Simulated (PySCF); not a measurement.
# C5H8OS: a tour of settings, part 2 of 2

PySCF 2.14.0. Atoms count from 0. The steps go on from the part before.

### Step 5. Shielding tensors: wB97X-D/pcSseg-1

Job settings and geometry (Å):

```
{"job": {"kind": "nmr", "xc": "wB97X-D", "basis": "pcSseg-1", "pop": true}, "charge": 0, "multiplicity": 1}
C      1.893279    -0.212248    -0.401202
C      0.616901    -0.225787     0.411154
C     -0.552020    -0.937218    -0.262966
C     -1.803892    -0.234554     0.150108
C     -1.656531     0.965264     0.676076
S      0.066036     1.542118     0.720281
O      0.261598     2.282622    -0.530163
H      1.754836     0.433179    -1.267938
H      2.721377     0.179403     0.185316
H      2.149383    -1.213249    -0.743694
H      0.776714    -0.626807     1.414180
H     -0.582187    -1.995811     0.003290
H     -0.456318    -0.872080    -1.351631
H     -2.759024    -0.711681    -0.016087
H     -2.434566     1.634838     0.991364
```

With the program's defaults for keys left out, this is: GIAO wB97X-D/pcSseg-1 NMR shielding, non-relativistic, gas phase.

What it wrote:

```text
coarse grid: 13104 points
cycle   1  E = -668.3161920968  dE =  1.546e+00  |g| = 9.162e-01  |ddm| = 3.623e+00
cycle   2  E = -668.0238622088  dE =  2.923e-01  |g| = 1.559e+00  |ddm| = 2.584e+00
cycle   3  E = -668.4859087864  dE = -4.620e-01  |g| = 8.584e-02  |ddm| = 1.785e+00
cycle   4  E = -668.4875103791  dE = -1.602e-03  |g| = 4.208e-02  |ddm| = 1.260e-01
cycle   5  E = -668.4879453105  dE = -4.349e-04  |g| = 8.860e-03  |ddm| = 5.004e-02
cycle   6  E = -668.4879683870  dE = -2.308e-05  |g| = 2.470e-03  |ddm| = 1.276e-02
cycle   7  E = -668.4879704801  dE = -2.093e-06  |g| = 9.465e-04  |ddm| = 5.117e-03
final grid: 121976 points
cycle   8  E = -668.5462337112  dE = -1.881e-04  |g| = 4.486e-03  |ddm| = 4.577e-02
cycle   9  E = -668.5462359203  dE = -2.209e-06  |g| = 3.995e-03  |ddm| = 9.684e-03
cycle  10  E = -668.5462388681  dE = -2.948e-06  |g| = 1.264e-03  |ddm| = 4.533e-03
cycle  11  E = -668.5462391494  dE = -2.813e-07  |g| = 4.196e-04  |ddm| = 1.402e-03
cycle  12  E = -668.5462391890  dE = -3.966e-08  |g| = 1.050e-04  |ddm| = 5.863e-04
cycle  13  E = -668.5462391922  dE = -3.170e-09  |g| = 3.367e-05  |ddm| = 2.104e-04
cycle  14  E = -668.5462391926  dE = -4.409e-10  |g| = 1.310e-05  |ddm| = 7.009e-05
converged SCF energy = -668.5462391926

GIAO shielding tensors (ppm)
atom      isotropic    diamagn.    paramagn.     s11        s22        s33       span
  0 C      174.373     245.859     -71.486    163.872    168.520    190.726     26.854
  1 C      127.172     253.782    -126.610     98.471    126.156    156.889     58.418
  2 C      142.907     248.388    -105.481    110.038    146.099    172.584     62.546
  3 C       36.570     255.900    -219.331    -72.632     43.007    139.335    211.967
  4 C       38.707     262.516    -223.810    -62.872     56.305    122.686    185.558
  5 S      125.882    1052.310    -926.428    -12.733    124.075    266.304    279.037
  6 O      273.588     398.165    -124.577     16.886    289.235    514.643    497.757
  7 H       29.905      29.784       0.121     25.709     29.373     34.632      8.924
  8 H       30.613      28.862       1.751     25.560     27.500     38.779     13.219
  9 H       30.552      29.268       1.285     25.600     28.863     37.194     11.594
 10 H       29.443      32.558      -3.115     26.166     27.658     34.504      8.338
 11 H       29.116      30.777      -1.661     24.432     27.782     35.135     10.703
 12 H       28.978      31.140      -2.163     25.179     28.231     33.523      8.344
 13 H       25.039      30.158      -5.120     23.520     25.486     26.109      2.589
 14 H       24.952      30.817      -5.865     24.086     24.289     26.482      2.395
```

Wall time 21 s (1 thread of Arm Neoverse V2, shared host); peak memory 0.8 GiB.

In short: δ C3 150.5, C4 148.4, C1 59.9, C2 44.2, H14 6.88, H13 6.79 ppm.

### Step 6. Shielding tensors: B97-D/pcSseg-1

Settings changed since step 5:

```diff
@@ -1,2 +1,2 @@
-{"job": {"kind": "nmr", "xc": "wB97X-D", "basis": "pcSseg-1", "pop": true}, "charge": 0, "multiplicity": 1}
+{"job": {"kind": "nmr", "xc": "B97-D", "basis": "pcSseg-1", "pop": false, "scf": {"conv": 1e-06}}, "charge": 0, "multiplicity": 1}
 C      1.893279    -0.212248    -0.401202
```

Method: GIAO B97-D/pcSseg-1 NMR shielding, non-relativistic, gas phase.

What it wrote:

```text
final grid: 121976 points
cycle   1  E = -668.2235722416  dE =  1.075e+00  |g| = 1.063e+00  |ddm| = 3.748e+00
cycle   2  E = -665.2739405637  dE =  2.950e+00  |g| = 3.383e+00  |ddm| = 6.785e+00
cycle   3  E = -668.3365898679  dE = -3.063e+00  |g| = 6.362e-01  |ddm| = 6.568e+00
cycle   4  E = -668.4281435804  dE = -9.155e-02  |g| = 3.312e-01  |ddm| = 1.209e+00
cycle   5  E = -668.4522217654  dE = -2.408e-02  |g| = 1.202e-01  |ddm| = 4.346e-01
cycle   6  E = -668.4551398613  dE = -2.918e-03  |g| = 5.861e-02  |ddm| = 1.691e-01
cycle   7  E = -668.4560221080  dE = -8.822e-04  |g| = 1.788e-02  |ddm| = 6.100e-02
cycle   8  E = -668.4560903196  dE = -6.821e-05  |g| = 5.980e-03  |ddm| = 1.890e-02
cycle   9  E = -668.4560978608  dE = -7.541e-06  |g| = 1.791e-03  |ddm| = 7.213e-03
cycle  10  E = -668.4560984033  dE = -5.425e-07  |g| = 9.890e-04  |ddm| = 3.104e-03
converged SCF energy = -668.4560984033

GIAO shielding tensors (ppm)
atom      isotropic    diamagn.    paramagn.     s11        s22        s33       span
  0 C      168.684     245.864     -77.180    157.647    162.907    185.498     27.851
  1 C      119.621     253.976    -134.355     90.983    119.700    148.180     57.197
  2 C      135.385     248.743    -113.357    102.315    137.860    165.981     63.666
  3 C       39.432     254.392    -214.960    -56.975     42.653    132.618    189.593
  4 C       38.746     261.331    -222.585    -51.753     54.109    113.883    165.636
  5 S      105.743    1053.777    -948.033    -42.499     91.272    268.456    310.955
  6 O      245.091     398.153    -153.062    -16.340    268.676    482.938    499.278
  7 H       29.977      30.228      -0.251     26.108     29.533     34.290      8.182
  8 H       30.665      28.945       1.720     25.895     27.711     38.390     12.495
  9 H       30.618      29.390       1.228     26.018     29.163     36.675     10.657
 10 H       29.318      32.704      -3.387     26.289     27.817     33.846      7.557
 11 H       29.017      30.636      -1.619     24.643     28.012     34.395      9.752
 12 H       28.847      31.355      -2.508     25.320     28.253     32.968      7.649
 13 H       25.159      30.357      -5.198     23.673     25.583     26.220      2.547
 14 H       25.086      31.112      -6.026     24.198     24.781     26.278      2.080
```

It took 20 s on 1 thread of Arm Neoverse V2, shared host; peak memory 0.66 GiB.

In short: δ C4 143.0, C3 142.3, C1 62.1, C2 46.4, H14 6.76, H13 6.69 ppm.

### Step 7. Comparing the runs: NMR shifts

Shifts (ppm) of some atoms, chosen among heavy atoms and hydrogens apart, with basis size and wall time:

| run | C3 | C4 | C1 | C2 | H14 | H12 | O6 | functions | time |
| --- | --- | --- | --- | --- | --- | --- | --- | --- | --- |
| PBE0/pcSseg-1 | 149.5 | 148.0 | 60.1 | 45.0 | 6.91 | 2.92 | 68.7 | 166 | 16 s |
| wB97X-D/pcSseg-1 | 150.5 | 148.4 | 59.9 | 44.2 | 6.88 | 2.85 | 61.1 | 166 | 21 s |
| B97-D/pcSseg-1 | 142.3 | 143.0 | 62.1 | 46.4 | 6.76 | 3.00 | 87.0 | 166 | 20 s |

### Step 8. What came out

What follows sums up all 2 parts.

| quantity | value |
| --- | --- |
| 13C shifts against TMS (PBE0/pcSseg-1) | 149.5, 148.0, 60.1, 45.0, 12.3 ppm |
| 1H shifts against TMS (PBE0/pcSseg-1, means over atoms taken as alike) | 6.91, 6.83, 2.92, 2.78, 2.45, 1.45 ppm |
| 33S shifts against CS2 (PBE0/pcSseg-1) | 374 ppm |
| 17O shifts against H2O (PBE0/pcSseg-1) | 68.7 ppm |
| lowest singlet (PBE0/def2-SVPD) | 4.46 eV (278 nm), f = 0.001 |
| brightest single state of those computed | state 6, 6.66 eV, f = 0.126 |
| lowest triplet | 4.16 eV |
| largest coupling of the table (mPW1PW91/pcSseg-1) | 1J(C,H) C4–H14, 180.8 Hz |
| range of the shift of O6 | 61.1 to 87.0 ppm |

Single values in the summary come from the first run of each kind that ended normally (PBE0/pcSseg-1; PBE0/def2-SVPD; mPW1PW91/pcSseg-1), which need not be the best level. At PBE0/pcSseg-1: Shielding is most anisotropic at O6 (span 501 ppm, paramagnetic term -130 ppm). The first singlet state (HOMO→LUMO 0.99) lies at 4.46 eV and is weak; of the 6 states computed, the strongest absorption comes from state 6 at 6.66 eV (the last computed, so partners may be missing). The lowest triplet lies 0.30 eV below the lowest singlet (triplets in Tamm-Dancoff, singlets in full TDDFT). States above −ε(HOMO) lie where TDDFT describes them poorly and they hang on the basis; the brightest is among them. Of the pairs tabulated at mPW1PW91/pcSseg-1, C4–H14 couples most strongly (180.8 Hz; Fermi contact 179.9 Hz). Couplings across rotatable bonds belong to this one conformer; where others are populated, the observed values are averages. Among the atoms with a shift in every run: Across the 3 runs the shift of O6 moves most, between 61.1 (wB97X-D/pcSseg-1) and 87.0 ppm (B97-D/pcSseg-1). Couplings from bases without tight functions are rough.
